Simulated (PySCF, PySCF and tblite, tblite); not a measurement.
# C5H10O2: a scan of pseudorotation, part 4 of 4

PySCF and tblite. Atoms count from 0. Earlier steps stand in the parts before.

## Step 17: Couplings, coordinate held at 215.9: B3LYP/6-31G*+pcJ-1

What the job is given:

```
{"job": {"kind": "j", "xc": "B3LYP", "basis": {"default": "6-31G*", "H": "pcJ-1"}, "nuclei": ["H"], "every": 4, "pop": false}, "charge": 0, "multiplicity": 1}
C      2.470029     0.343570     0.038884
O      1.312381    -0.184971     0.635820
C      0.231342    -0.342751    -0.249908
C     -0.913165    -1.082863     0.461592
C     -2.165491    -0.254330     0.122435
O     -1.791001     0.661208    -0.888900
C     -0.443406     0.985438    -0.662984
H      2.800040    -0.278562    -0.802160
H      2.310771     1.366067    -0.320291
H      3.236611     0.346904     0.811147
H      0.560340    -0.887059    -1.148977
H     -0.998865    -2.108590     0.110905
H     -0.710350    -1.091240     1.530672
H     -2.987278    -0.854076    -0.269796
H     -2.513982     0.295273     1.007892
H     -0.048211     1.423065    -1.579513
H     -0.342947     1.703107     0.166096
```

The log of the run:

```text
coarse grid: 13808 points
cycle   1  E = -346.9109511159  dE =  9.037e-01  |g| = 7.768e-01  |ddm| = 3.465e+00
cycle   2  E = -346.7650086160  dE =  1.459e-01  |g| = 1.181e+00  |ddm| = 1.714e+00
cycle   3  E = -347.0284894291  dE = -2.635e-01  |g| = 9.341e-02  |ddm| = 1.107e+00
cycle   4  E = -347.0300339863  dE = -1.545e-03  |g| = 4.084e-02  |ddm| = 9.831e-02
cycle   5  E = -347.0304404107  dE = -4.064e-04  |g| = 6.565e-03  |ddm| = 3.895e-02
cycle   6  E = -347.0304490938  dE = -8.683e-06  |g| = 1.790e-03  |ddm| = 6.695e-03
final grid: 132176 points
cycle   7  E = -346.9748033186  dE = -4.208e-05  |g| = 7.178e-03  |ddm| = 2.438e-02
cycle   8  E = -346.9747946306  dE =  8.688e-06  |g| = 9.664e-03  |ddm| = 1.379e-02
cycle   9  E = -346.9748157576  dE = -2.113e-05  |g| = 1.053e-03  |ddm| = 7.711e-03
cycle  10  E = -346.9748159709  dE = -2.133e-07  |g| = 2.279e-04  |ddm| = 1.075e-03
cycle  11  E = -346.9748159805  dE = -9.646e-09  |g| = 4.725e-05  |ddm| = 2.142e-04
cycle  12  E = -346.9748159809  dE = -4.062e-10  |g| = 2.009e-05  |ddm| = 4.941e-05
converged SCF energy = -346.9748159809

Indirect spin-spin couplings (Hz)
  i      j    bonds     total        FC       PSO       DSO        SD
  7 H    8 H    2     -8.580    -8.067     1.820    -2.332         -
  7 H    9 H    2    -12.290   -11.665     1.960    -2.585         -
  7 H   10 H    4      0.792     0.163    -1.343     1.972         -
  7 H   12 H    5     -0.460    -0.104     0.786    -1.142         -
  7 H   13 H    6     -0.294    -0.013     0.654    -0.935         -
  7 H   14 H    6     -0.307     0.018     0.763    -1.088         -
  7 H   16 H    5     -0.350    -0.032     0.737    -1.055         -
  8 H    9 H    2    -11.550   -10.951     1.944    -2.543         -
  8 H   10 H    4      0.646     0.768     0.296    -0.418         -
  8 H   11 H    5     -0.397     0.006     0.934    -1.337         -
  8 H   12 H    5     -0.397    -0.047     0.763    -1.113         -
  8 H   13 H    6     -0.354    -0.022     0.759    -1.091         -
  8 H   14 H    6     -0.203    -0.007     0.438    -0.634         -
  8 H   15 H    5      0.899     0.372    -1.184     1.711         -
  8 H   16 H    5      0.386    -0.088    -1.053     1.528         -
  9 H   10 H    4     -0.843    -0.275     1.156    -1.724         -
  9 H   11 H    5     -0.396    -0.055     0.778    -1.119         -
  9 H   12 H    5     -0.309    -0.086     0.487    -0.710         -
  9 H   13 H    6     -0.270     0.074     0.792    -1.136         -
  9 H   14 H    6     -0.236     0.013     0.562    -0.810         -
  9 H   16 H    5     -0.198     0.020     0.450    -0.668         -
 10 H   11 H    3     11.429    11.113    -0.486     0.802         -
 10 H   12 H    3      5.298     6.010     1.454    -2.166         -
 10 H   13 H    4     -0.406    -0.116     0.622    -0.912         -
 10 H   14 H    4     -0.975    -0.350     1.388    -2.013         -
 10 H   15 H    3      6.688     6.426    -0.292     0.554         -
 10 H   16 H    3      7.553     8.343     1.598    -2.388         -
 11 H   12 H    2    -13.310   -13.018     1.791    -2.083         -
 11 H   13 H    3     10.684    10.491    -0.225     0.418         -
 11 H   14 H    3      7.131     7.851     1.454    -2.173         -
 11 H   16 H    4     -0.978    -0.355     1.402    -2.025         -
 12 H   13 H    3      3.212     3.802     1.205    -1.794         -
 12 H   14 H    3     11.097    10.799    -0.422     0.719         -
 12 H   15 H    4     -1.152    -0.493     1.382    -2.041         -
 13 H   14 H    2     -9.256    -8.836     1.723    -2.144         -
 13 H   15 H    4     -0.585     0.056     1.417    -2.057         -
 13 H   16 H    4     -1.440    -0.731     1.443    -2.152         -
 14 H   15 H    4     -1.531    -0.837     1.413    -2.106         -
 14 H   16 H    4      0.336     0.097    -0.586     0.825         -
 15 H   16 H    2     -8.435    -8.094     1.517    -1.858         -
```

It took 27 s on 1 thread of Intel Xeon Platinum 8488C, shared host; peak memory 1 GiB.

This run: HOMO -6.65 eV, LUMO 1.25 eV; dipole 1.14 D.

## Step 18: Couplings, coordinate held at 288: B3LYP/6-31G*+pcJ-1

What the job is given:

```
{"job": {"kind": "j", "xc": "B3LYP", "basis": {"default": "6-31G*", "H": "pcJ-1"}, "nuclei": ["H"], "every": 4, "pop": false}, "charge": 0, "multiplicity": 1}
C      2.493458     0.249534    -0.093553
O      1.366057    -0.220421     0.603049
C      0.197028    -0.286714    -0.172254
C     -0.924450    -0.956193     0.625664
C     -2.178661    -0.370259    -0.014578
O     -1.830329     0.908946    -0.525638
C     -0.428811     1.085892    -0.492708
H      2.689364    -0.358656    -0.985006
H      2.376184     1.295126    -0.398296
H      3.332976     0.165420     0.593658
H      0.394953    -0.837055    -1.106993
H     -0.892707    -2.040872     0.570783
H     -0.826256    -0.647181     1.666070
H     -2.525116    -0.998824    -0.846666
H     -3.000834    -0.245609     0.695083
H     -0.107602     1.490959    -1.456707
H     -0.162832     1.796888     0.302510
```

The log of the run:

```text
coarse grid: 13808 points
cycle   1  E = -346.9089483204  dE =  9.049e-01  |g| = 7.844e-01  |ddm| = 3.460e+00
cycle   2  E = -346.7562509840  dE =  1.527e-01  |g| = 1.201e+00  |ddm| = 1.798e+00
cycle   3  E = -347.0286236839  dE = -2.724e-01  |g| = 9.418e-02  |ddm| = 1.168e+00
cycle   4  E = -347.0301994980  dE = -1.576e-03  |g| = 4.154e-02  |ddm| = 1.006e-01
cycle   5  E = -347.0306187201  dE = -4.192e-04  |g| = 6.839e-03  |ddm| = 3.990e-02
cycle   6  E = -347.0306277653  dE = -9.045e-06  |g| = 2.216e-03  |ddm| = 7.205e-03
final grid: 132176 points
cycle   7  E = -346.9743840683  dE = -4.052e-05  |g| = 7.680e-03  |ddm| = 2.659e-02
cycle   8  E = -346.9743728944  dE =  1.117e-05  |g| = 1.071e-02  |ddm| = 1.487e-02
cycle   9  E = -346.9743977508  dE = -2.486e-05  |g| = 1.141e-03  |ddm| = 8.716e-03
cycle  10  E = -346.9743980139  dE = -2.631e-07  |g| = 2.083e-04  |ddm| = 1.205e-03
cycle  11  E = -346.9743980222  dE = -8.265e-09  |g| = 4.970e-05  |ddm| = 2.113e-04
cycle  12  E = -346.9743980227  dE = -4.546e-10  |g| = 2.166e-05  |ddm| = 5.620e-05
converged SCF energy = -346.9743980227

Indirect spin-spin couplings (Hz)
  i      j    bonds     total        FC       PSO       DSO        SD
  7 H    8 H    2     -8.590    -8.072     1.822    -2.340         -
  7 H    9 H    2    -12.390   -11.766     1.956    -2.579         -
  7 H   10 H    4      0.752     0.121    -1.357     1.988         -
  7 H   12 H    5     -0.403    -0.009     0.894    -1.288         -
  7 H   14 H    6     -0.269     0.061     0.771    -1.101         -
  7 H   16 H    5     -0.330    -0.024     0.714    -1.019         -
  8 H    9 H    2    -11.564   -10.963     1.948    -2.549         -
  8 H   10 H    4      0.560     0.703     0.326    -0.469         -
  8 H   11 H    5     -0.311     0.105     0.951    -1.367         -
  8 H   12 H    5     -0.333    -0.038     0.638    -0.932         -
  8 H   13 H    6     -0.270    -0.003     0.629    -0.896         -
  8 H   14 H    6     -0.329    -0.028     0.688    -0.989         -
  8 H   15 H    5      0.900     0.399    -1.119     1.620         -
  8 H   16 H    5      0.417    -0.090    -1.118     1.624         -
  9 H   10 H    4     -0.824    -0.262     1.138    -1.699         -
  9 H   11 H    5     -0.342    -0.038     0.676    -0.979         -
  9 H   12 H    5     -0.328    -0.085     0.547    -0.790         -
  9 H   13 H    6     -0.328    -0.005     0.748    -1.071         -
  9 H   16 H    5     -0.196     0.027     0.465    -0.689         -
 10 H   11 H    3      7.732     7.545    -0.210     0.397         -
 10 H   12 H    3      9.548    10.391     1.667    -2.510         -
 10 H   14 H    4     -1.116    -0.522     1.284    -1.879         -
 10 H   15 H    3      7.676     7.394    -0.362     0.644         -
 10 H   16 H    3      7.847     8.631     1.583    -2.367         -
 11 H   12 H    2    -12.516   -12.232     1.780    -2.064         -
 11 H   13 H    3      6.709     6.550    -0.126     0.284         -
 11 H   14 H    3      0.277     0.682     0.906    -1.310         -
 11 H   15 H    4     -0.368     0.191     1.266    -1.824         -
 11 H   16 H    4     -1.082    -0.481     1.333    -1.934         -
 12 H   13 H    3     12.168    13.022     1.670    -2.525         -
 12 H   14 H    3     10.339    10.205    -0.164     0.297         -
 12 H   15 H    4     -0.913    -0.272     1.341    -1.982         -
 12 H   16 H    4      0.300     0.087    -0.468     0.681         -
 13 H   14 H    2     -8.684    -8.279     1.713    -2.118         -
 13 H   15 H    4     -0.926    -0.548     0.732    -1.110         -
 14 H   15 H    4     -1.105    -0.394     1.568    -2.278         -
 14 H   16 H    4     -0.951    -0.584     0.706    -1.074         -
 15 H   16 H    2     -7.819    -7.507     1.510    -1.822         -
```

Wall time 29 s (1 thread of Intel Xeon Platinum 8488C, shared host); peak memory 0.99 GiB.

This run: HOMO -6.59 eV, LUMO 1.23 eV; dipole 1.48 D.

## Step 19: The scan in numbers

What the job is given:

```
{"job": {"smiles": "COC1CCOC1", "charge": 0, "mult": 1, "motion": "pseudorotation", "what": "5-membered ring", "atoms": [2, 3, 4, 5, 6], "ring": [2, 3, 4, 5, 6], "study": "scan", "drives": [{"terms": [["phase", [2, 3, 4, 5, 6], 1]], "values": [0, 18, 36, 54, 72, 90, 108, 126, 144, 162, 180, 198, 216, 234, 252, 270, 288, 306, 324, 342], "periodic": true}], "seed": 283, "jobs": [{"kind": "nmr", "xc": "PBE0", "basis": "pcSseg-1", "every": 2}, {"kind": "j", "xc": "B3LYP", "basis": {"default": "6-31G*", "H": "pcJ-1"}, "nuclei": ["H"], "every": 4}], "xc": "PBE0", "basis": "pcSseg-1", "kind": "scan"}, "charge": 0, "multiplicity": 1}
C      2.409191     0.409093     0.165198
O      1.213513    -0.124286     0.674653
C      0.231500    -0.373855    -0.304499
C     -0.923681    -1.170593     0.325101
C     -2.098852    -0.186161     0.280479
O     -1.844694     0.649537    -0.827880
C     -0.464472     0.917992    -0.809123
H      2.846882    -0.256309    -0.589563
H      2.258234     1.397405    -0.283451
H      3.089701     0.495811     1.009949
H      0.685740    -0.921593    -1.143825
H     -1.141205    -2.060252    -0.262457
H     -0.663191    -1.459991     1.339822
H     -3.065918    -0.662486     0.122175
H     -2.130499     0.411216     1.202912
H     -0.168159     1.216311    -1.815038
H     -0.241088     1.730190    -0.100189
```

The log of the run:

```text
coordinate    xTB      DFT (kcal/mol)
     0.00    0.731    0.644
    17.90    0.956        -
    35.90    1.360    0.842
    53.90    1.713        -
    72.00    1.873    0.986
    90.00    1.826        -
   108.10    1.619    0.593
   126.10    1.254        -
   144.10    0.778    0.000
   162.10    0.300        -
   180.00    0.000    0.287
   197.90    0.022        -
   215.90    0.271    0.886
   233.90    0.553        -
   251.90    0.770    1.236
   270.00    0.902        -
   288.00    0.953    1.391
   306.00    0.922        -
   324.00    0.830    1.198
   342.00    0.729        -
```

Shieldings (ppm) of atoms that vary much, hydrogens weighed ten times:

```
coordinate (°)  DFT energy (kcal/mol)     O5     O1    H15    H16    H13
           0.0                   0.64  276.9  286.2  28.16  27.46  28.29
          35.9                   0.84  279.6  288.5  28.54  27.35  28.08
          72.0                   0.99  292.4  292.1  28.26  27.29  27.70
         108.1                   0.59  297.6  290.9  27.93  27.28  27.55
         144.1                   0.00  288.4  286.8  27.65  27.55  27.64
         180.0                   0.29  274.7  285.1  27.30  28.07  27.67
         215.9                   0.89  283.7  293.1  27.36  28.39  27.62
         251.9                   1.24  300.7  297.7  27.38  28.26  27.60
         288.0                   1.39  303.9  295.1  27.35  27.97  27.71
         324.0                   1.20  290.6  290.1  27.56  27.73  28.00
```

Couplings (Hz) that vary most among those listed at every point:

```
coordinate (°)  H12–H13  H11–H14  H10–H12  H10–H16  H11–H13  H12–H14
           0.0     11.9      0.2      5.2      1.3      6.5      9.5
          72.0      2.7      8.1      0.0     -0.2     12.3     10.1
         144.1      0.1     12.1      0.0      0.6      8.4      5.4
         215.9      3.2      7.1      5.3      7.6     10.7     11.1
         288.0     12.2      0.3      9.5      7.8      6.7     10.3
```

## Step 20: Outcome

What follows sums up all 4 parts.

```
                   quantity                        value
energy range along the scan  DFT 1.39, xTB 1.87 kcal/mol
             range of σ(O5)           274.7 to 303.9 ppm
```

The coupling H12–H13 swings from 0.1 to 12.2 Hz along the coordinate. The DFT energy changes by 1.39 kcal/mol over the points computed, against kT of 0.59 kcal/mol at 298 K.
